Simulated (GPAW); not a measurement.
# NiMoIrPdW (P3m1) in GPAW: a series of runs

One crystal, NiMoIrPdW, is run at these levels: PBE, vdW-DF-cx; tasks: relaxation of cell and atoms, electron localisation function, single point.

All numbers are computed with GPAW 26.7.0; they aren't measurements. Logs are shortened: lines on timing, memory, paths and dates and some standing lists are left out, and cuts for length are marked. The log counts tension as positive stress, the text compression.

## Step 1: The structure

The structure is trigonal, space group P3m1 (No. 156). Conventional cell: a = 2.761 Å, b = 2.761 Å, c = 11.341 Å, α = 90.00°, β = 90.00°, γ = 120.00°. Ni (site symmetry 3m) is surrounded by 3 W at 2.59 Å and 3 Pd at 2.68 Å and 6 Ni at 2.76 Å. Mo (site symmetry 3m) has 3 Ir at 2.66 Å and 1 W at 2.66 Å and 6 Mo at 2.76 Å as nearest neighbours. Pd (site symmetry 3m) is surrounded by 3 Ni at 2.68 Å and 6 Pd at 2.76 Å and 3 Ir at 2.84 Å. Ir (site symmetry 3m) is surrounded by 3 Mo at 2.66 Å and 6 Ir at 2.76 Å and 3 Pd at 2.84 Å. W (site symmetry 3m) is surrounded by 3 Ni at 2.59 Å and 1 Mo at 2.66 Å and 6 W at 2.76 Å.

The cell was built by a generator and needn't be a form met in nature.

## Step 2: Relaxation of cell and atoms, PBE, collinear spin, ferromagnetic start, target pressure 10 GPa, at which the enthalpy is minimised

run.py reads:

```python
from ase import Atoms
from ase.filters import FrechetCellFilter
from ase.io import write
from ase.optimize import BFGS
from ase.units import GPa
from ase.parallel import parprint
from gpaw import GPAW, PW

atoms = Atoms(['Ni', 'Mo', 'Pd', 'Ir', 'W'],
              cell=[[2.760777569, 0.0, 0.0],
                    [-1.3803887845, 2.3909035089, 0.0],
                    [0.0, 0.0, 11.34051]],
              scaled_positions=[[0.0, 0.0, 0.70917],
                                [0.6666666667, 0.3333333333, 0.29425],
                                [0.6666666667, 0.3333333333, 0.89901],
                                [0.0, 0.0, 0.10604],
                                [0.6666666667, 0.3333333333, 0.52921]],
              pbc=True)
atoms.set_initial_magnetic_moments([1.0, 1.0, 0.0, 0.6, 0.0])

calc = GPAW(mode=PW(600),
            xc='PBE',
            kpts={'size': (8, 8, 2), 'gamma': True},
            occupations={'name': 'fermi-dirac', 'width': 0.05},
            nbands=64,
            convergence={'density': 1e-05, 'forces': 0.0001},
            maxiter=150,
            txt='gpaw.txt')
atoms.calc = calc
opt = BFGS(FrechetCellFilter(atoms, scalar_pressure=10 * GPa), trajectory='relax.traj', logfile='-')
done = opt.run(fmax=0.02, steps=60)
calc.write('gs.gpw')
write('result.traj', atoms)
parprint('Converged:', done)
parprint('Cell:', atoms.cell.cellpar().round(4))
parprint('Volume:', round(atoms.get_volume(), 4))
parprint(atoms.get_scaled_positions().round(5))
```

Potentials or basis: GPAW PAW data sets (gpaw-data 1.2.1), pw.

Started as:

```console
$ OMP_NUM_THREADS=1 mpirun -n 8 gpaw python run.py
```

gpaw.txt:

```text
__  _  _
 | _ |_)|_||  |
 |__||  | ||/\| - 26.7.0

Input parameters:
  mode=PW(ecut=600.0),
  convergence={'density': 1e-05, 'forces': 0.0001},
  kpts=MonkhorstPack(size=(8, 8, 2), gamma=True),
  maxiter=150,
  nbands=64,
  occupations=Occupations(name='fermi-dirac', width=0.05),
  xc=XC(name='PBE')

Diagonalizing LCAO Hamiltonian
Converting LCAO to pw mode

           Pd

       Ni

           W

           Mo

       Ir

Atoms  # Å, Bohr magnetons
|   | symbol |        x |        y |         z |    initial magnetic moments |
|---|--------|----------|----------|-----------|-----------------------------|
| 0 |     Ni | 0.000000 | 0.000000 |  8.042349 | ( 0.0000,  0.0000,  1.0000) |
| 1 |     Mo | 1.380389 | 0.796968 |  3.336945 | ( 0.0000,  0.0000,  1.0000) |
| 2 |     Pd | 1.380389 | 0.796968 | 10.195232 | ( 0.0000,  0.0000,  0.0000) |
| 3 |     Ir | 0.000000 | 0.000000 |  1.202548 | ( 0.0000,  0.0000,  0.6000) |
| 4 |      W | 1.380389 | 0.796968 |  6.001511 | ( 0.0000,  0.0000,  0.0000) |

Unit cell  # Å
| periodic |         x |        y |         z |   lengths |     angles |
|----------|-----------|----------|-----------|-----------|------------|
|      yes |  2.760778 | 0.000000 |  0.000000 |  2.760778 |  90.000000 |
|      yes | -1.380389 | 2.390904 |  0.000000 |  2.760778 |  90.000000 |
|      yes |  0.000000 | 0.000000 | 11.340510 | 11.340510 | 120.000000 |

Number of symmetries: 6
Symmetry operations  # r_c * U_cc + t_c -> r_c
|   | kind |            matrix            |
|---|------|------------------------------|
| 0 |  σ   |  1, 1, 0,  0,-1, 0,  0, 0, 1 |
| 1 |  E   |  1, 0, 0,  0, 1, 0,  0, 0, 1 |
| 2 |  C3  |  0, 1, 0, -1,-1, 0,  0, 0, 1 |
| 3 |  σ   |  0,-1, 0, -1, 0, 0,  0, 0, 1 |
| 4 |  σ   | -1, 0, 0,  1, 1, 0,  0, 0, 1 |
| 5 |  C3  | -1,-1, 0,  1, 0, 0,  0, 0, 1 |

BZ-sampling:
  Number of BZ points: 128
  Number of IBZ points: 20

  Monkhorst-Pack size: [8, 8, 2]
  Monkhorst-Pack shift: [0.0625, 0.0625, 0.25]

K-points  # in reciprocal-cell coordinates
|     |                                coordinates |     weight |
|-----|--------------------------------------------|------------|
|   0 | (  0.00000000,   0.00000000,   0.00000000) | 0.00781250 |
|   1 | (  0.00000000,   0.00000000,   0.50000000) | 0.00781250 |
|   2 | (  0.12500000,   0.00000000,   0.00000000) | 0.04687500 |
|   3 | (  0.12500000,   0.00000000,   0.50000000) | 0.04687500 |
|   4 | (  0.25000000,  -0.12500000,   0.00000000) | 0.04687500 |
|   5 | (  0.25000000,  -0.12500000,   0.50000000) | 0.04687500 |
|   6 | (  0.25000000,   0.00000000,   0.00000000) | 0.04687500 |
|   7 | (  0.25000000,   0.00000000,   0.50000000) | 0.04687500 |
|   8 | (  0.37500000,  -0.12500000,   0.00000000) | 0.09375000 |
|   9 | (  0.37500000,  -0.12500000,   0.50000000) | 0.09375000 |
| ... |                                            |            |
|  19 | (  0.50000000,   0.50000000,   0.50000000) | 0.02343750 |

Plane wave coefficients: 2543
Cutoff: 600.0 eV

Spin-components: 2 (collinear spins)
Bands:           64
Projectors:      30
Spin-degeneracy: 1
Datatype:        complex128

Parallelization:
  kpt:    8
  domain: 1
  band:   1
[... 213 lines left out ...]
Energy contributions:
  Kinetic:          -3.210114
  Coulomb:          -6.339653
  Zero:             -0.562775
  External:          0.000000
  Xc:              -32.063638
  Entropy:          -0.042960
  Spinorbit:         0.000000
  ----------------------------
  Free energy:     -42.219139
  Extrapolated:    -42.197659

dipole moment: (2.159010, -19.310870, -0.617101)  # |e|*Ang

Total magnetic moment: (0.000000, 0.000000, 0.000018)

Local magnetic moments
|        x |        y |         z |
|----------|----------|-----------|
| 0.000000 | 0.000000 |  0.000008 |  # Ni   0
| 0.000000 | 0.000000 |  0.000010 |  # Mo   1
| 0.000000 | 0.000000 |  0.000002 |  # Pd   2
| 0.000000 | 0.000000 | -0.000004 |  # Ir   3
| 0.000000 | 0.000000 |  0.000001 |  # W    4

Fermi level: 11.592
Eigenvalues  # (at kpt = [0.000, 0.000, 0.000])
| band index |      eig [eV] | occ [0-1] |      eig [eV] | occ [0-1] |
|------------|---------------|-----------|---------------|-----------|
|          0 |       -62.109 |     1.000 |       -62.109 |     1.000 |
|        ... |               |           |               |           |
|         32 |         9.992 |     1.000 |         9.992 |     1.000 |
|         33 |        10.154 |     1.000 |        10.154 |     1.000 |
|         34 |        10.154 |     1.000 |        10.154 |     1.000 |
|         35 |        10.627 |     1.000 |        10.627 |     1.000 |
|         36 |        10.713 |     1.000 |        10.713 |     1.000 |
|         37 |        10.713 |     1.000 |        10.713 |     1.000 |
[... 8 lines left out ...]
|         46 |        15.217 |     0.000 |        15.217 |     0.000 |
|         47 |        20.248 |     0.000 |        20.248 |     0.000 |
|        ... |               |           |               |           |
|         63 |        33.217 |     0.000 |        33.217 |     0.000 |

No gap
No difference between direct/indirect transitions

Stress tensor  # eV/Ang^3
|         x |        y |         z |
|-----------|----------|-----------|
|  0.001425 | 0.000000 |  0.000000 |
| -0.000000 | 0.001425 |  0.000000 |
|  0.000000 | 0.000000 | -0.000692 |

Forces  # eV/Ang
|        x |       y |        z |
|----------|---------|----------|
| -0.00000 | 0.00000 |  0.07545 |  # Ni   0
| -0.00000 | 0.00000 |  0.22599 |  # Mo   1
| -0.00000 | 0.00000 |  0.02938 |  # Pd   2
|  0.00000 | 0.00000 | -0.28495 |  # Ir   3
| -0.00000 | 0.00000 | -0.04573 |  # W    4

Interpolating wave functions to new cell

           Pd

       Ni

           W

           Mo

       Ir

Atoms  # Å, Bohr magnetons
|   | symbol |         x |        y |         z |    initial magnetic moments |
|---|--------|-----------|----------|-----------|-----------------------------|
| 0 |     Ni | -0.000000 | 0.000000 |  8.022219 | ( 0.0000,  0.0000,  0.0000) |
| 1 |     Mo |  1.376624 | 0.794794 |  3.331366 | ( 0.0000,  0.0000,  0.0000) |
| 2 |     Pd |  1.376624 | 0.794794 | 10.168769 | ( 0.0000,  0.0000,  0.0000) |
| 3 |     Ir | -0.000000 | 0.000000 |  1.195317 | ( 0.0000,  0.0000, -0.0000) |
| 4 |      W |  1.376624 | 0.794794 |  5.985036 | ( 0.0000,  0.0000,  0.0000) |

Unit cell  # Å
| periodic |         x |         y |         z |   lengths |     angles |
|----------|-----------|-----------|-----------|-----------|------------|
|      yes |  2.753249 | -0.000000 | -0.000000 |  2.753249 |  90.000000 |
|      yes | -1.376624 |  2.384383 |  0.000000 |  2.753249 |  90.000000 |
|      yes | -0.000000 |  0.000000 | 11.310609 | 11.310609 | 120.000000 |

Number of symmetries: 6
Symmetry operations  # r_c * U_cc + t_c -> r_c
|   | kind |            matrix            |
|---|------|------------------------------|
| 0 |  σ   |  1, 1, 0,  0,-1, 0,  0, 0, 1 |
| 1 |  E   |  1, 0, 0,  0, 1, 0,  0, 0, 1 |
| 2 |  C3  |  0, 1, 0, -1,-1, 0,  0, 0, 1 |
| 3 |  σ   |  0,-1, 0, -1, 0, 0,  0, 0, 1 |
| 4 |  σ   | -1, 0, 0,  1, 1, 0,  0, 0, 1 |
| 5 |  C3  | -1,-1, 0,  1, 0, 0,  0, 0, 1 |

BZ-sampling:
  Number of BZ points: 128
  Number of IBZ points: 20

  Monkhorst-Pack size: [8, 8, 2]
  Monkhorst-Pack shift: [0.0625, 0.0625, 0.25]

K-points  # in reciprocal-cell coordinates
|     |                                coordinates |     weight |
|-----|--------------------------------------------|------------|
|   0 | (  0.00000000,   0.00000000,   0.00000000) | 0.00781250 |
|   1 | (  0.00000000,   0.00000000,   0.50000000) | 0.00781250 |
|   2 | (  0.12500000,   0.00000000,   0.00000000) | 0.04687500 |
|   3 | (  0.12500000,   0.00000000,   0.50000000) | 0.04687500 |
|   4 | (  0.25000000,  -0.12500000,   0.00000000) | 0.04687500 |
|   5 | (  0.25000000,  -0.12500000,   0.50000000) | 0.04687500 |
|   6 | (  0.25000000,   0.00000000,   0.00000000) | 0.04687500 |
|   7 | (  0.25000000,   0.00000000,   0.50000000) | 0.04687500 |
|   8 | (  0.37500000,  -0.12500000,   0.00000000) | 0.09375000 |
|   9 | (  0.37500000,  -0.12500000,   0.50000000) | 0.09375000 |
| ... |                                            |            |
|  19 | (  0.50000000,   0.50000000,   0.50000000) | 0.02343750 |
[... 2287 lines left out ...]
Local magnetic moments
|        x |        y |         z |
|----------|----------|-----------|
| 0.000000 | 0.000000 |  0.000000 |  # Ni   0
| 0.000000 | 0.000000 |  0.000000 |  # Mo   1
| 0.000000 | 0.000000 | -0.000000 |  # Pd   2
| 0.000000 | 0.000000 |  0.000000 |  # Ir   3
| 0.000000 | 0.000000 | -0.000000 |  # W    4

Fermi level: 12.304
Eigenvalues  # (at kpt = [0.000, 0.000, 0.000])
| band index |      eig [eV] | occ [0-1] |      eig [eV] | occ [0-1] |
|------------|---------------|-----------|---------------|-----------|
|          0 |       -61.345 |     1.000 |       -61.345 |     1.000 |
|        ... |               |           |               |           |
|         32 |        10.678 |     1.000 |        10.678 |     1.000 |
|         33 |        10.817 |     1.000 |        10.817 |     1.000 |
|         34 |        10.817 |     1.000 |        10.817 |     1.000 |
|         35 |        11.279 |     1.000 |        11.279 |     1.000 |
|         36 |        11.387 |     1.000 |        11.387 |     1.000 |
|         37 |        11.387 |     1.000 |        11.387 |     1.000 |
[... 8 lines left out ...]
|         46 |        16.138 |     0.000 |        16.138 |     0.000 |
|         47 |        21.457 |     0.000 |        21.457 |     0.000 |
|        ... |               |           |               |           |
|         63 |        34.342 |     0.000 |        34.342 |     0.000 |

No gap
No difference between direct/indirect transitions

Stress tensor  # eV/Ang^3
|         x |         y |         z |
|-----------|-----------|-----------|
| -0.063456 |  0.000000 |  0.000000 |
| -0.000000 | -0.063456 |  0.000000 |
| -0.000000 |  0.000000 | -0.061180 |

Forces  # eV/Ang
|        x |        y |        z |
|----------|----------|----------|
|  0.00000 |  0.00000 | -0.01818 |  # Ni   0
|  0.00000 | -0.00000 | -0.00215 |  # Mo   1
| -0.00000 |  0.00000 |  0.01756 |  # Pd   2
|  0.00000 |  0.00000 | -0.00940 |  # Ir   3
|  0.00000 | -0.00000 |  0.01200 |  # W    4

# Writing to gs.gpw (mode='')
```

It took 3.5 min on 8 MPI ranks of AMD EPYC 7R43 (Zen 3), shared host; peak memory 0.34 GiB.

Results:

```
Free energy                                            : -42.1327 eV
Relaxed volume                                         : 14.35 Å³/atom
Relaxed cell                                           : a = 2.723 Å, b = 2.723 Å, c = 11.174 Å, α = 90.00°, β = 90.00°, γ = 120.00°
Space group after relaxing (to 0.05 Å)                 : P3m1 (No. 156)
Energy change on relaxing (the enthalpy is what falls) : +16.9 meV/atom
Ionic steps                                            : 8
Pressure after relaxing                                : 10.0 GPa
Largest force after relaxing                           : 0.018 eV/Å
Band gap on the k mesh                                 : none (metal or under the smearing width)
Net moment                                             : 0.00 μB per cell
```

Forces in eV/Å, atoms in the order of the input:
```
Ni   0.000  0.000 -0.018
Mo   0.000  0.000 -0.002
Pd   0.000  0.000  0.018
Ir   0.000  0.000 -0.009
W    0.000  0.000  0.012
```

Stress tensor (GPa, compression positive):
```
10.17  0.00  0.00
 0.00 10.17  0.00
 0.00  0.00  9.80
```

The path:
```
step  energy change (eV)  largest force (eV/Å)  pressure (GPa)  volume (Å³)
   1              0.0000                0.2850           -0.12        74.86
   2              0.0009                0.2497            1.71        74.25
   3              0.0942                0.1404           10.66        71.63
   4              0.0833                0.1105           10.03        71.80
   5              0.0797                0.0671            9.81        71.85
   6              0.0800                0.0398            9.80        71.83
   7              0.0825                0.0263            9.93        71.79
   8              0.0844                0.0182           10.05        71.76
```

Final structure:
```yaml
crystal:
  lattice:
    - [2.72317, 0.00000, 0.00000]
    - [-1.36158, 2.35833, 0.00000]
    - [0.00000, 0.00000, 11.17389]
  atoms:
    - { symbol: Ni, position: [0.00000, 0.00000, 0.71097] }
    - { symbol: Mo, position: [0.66667, 0.33333, 0.29543] }
    - { symbol: Pd, position: [0.66667, 0.33333, 0.89833] }
    - { symbol: Ir, position: [0.00000, 0.00000, 0.10351] }
    - { symbol: W, position: [0.66667, 0.33333, 0.52943] }
```

Caveat: each step starts from the last one's moments, so a moment once lost doesn't come back; the stock nickel data set gives pressures a few GPa off other programs; the real-space grid changes only in steps as the cell moves.

[end of part 1 of 2]
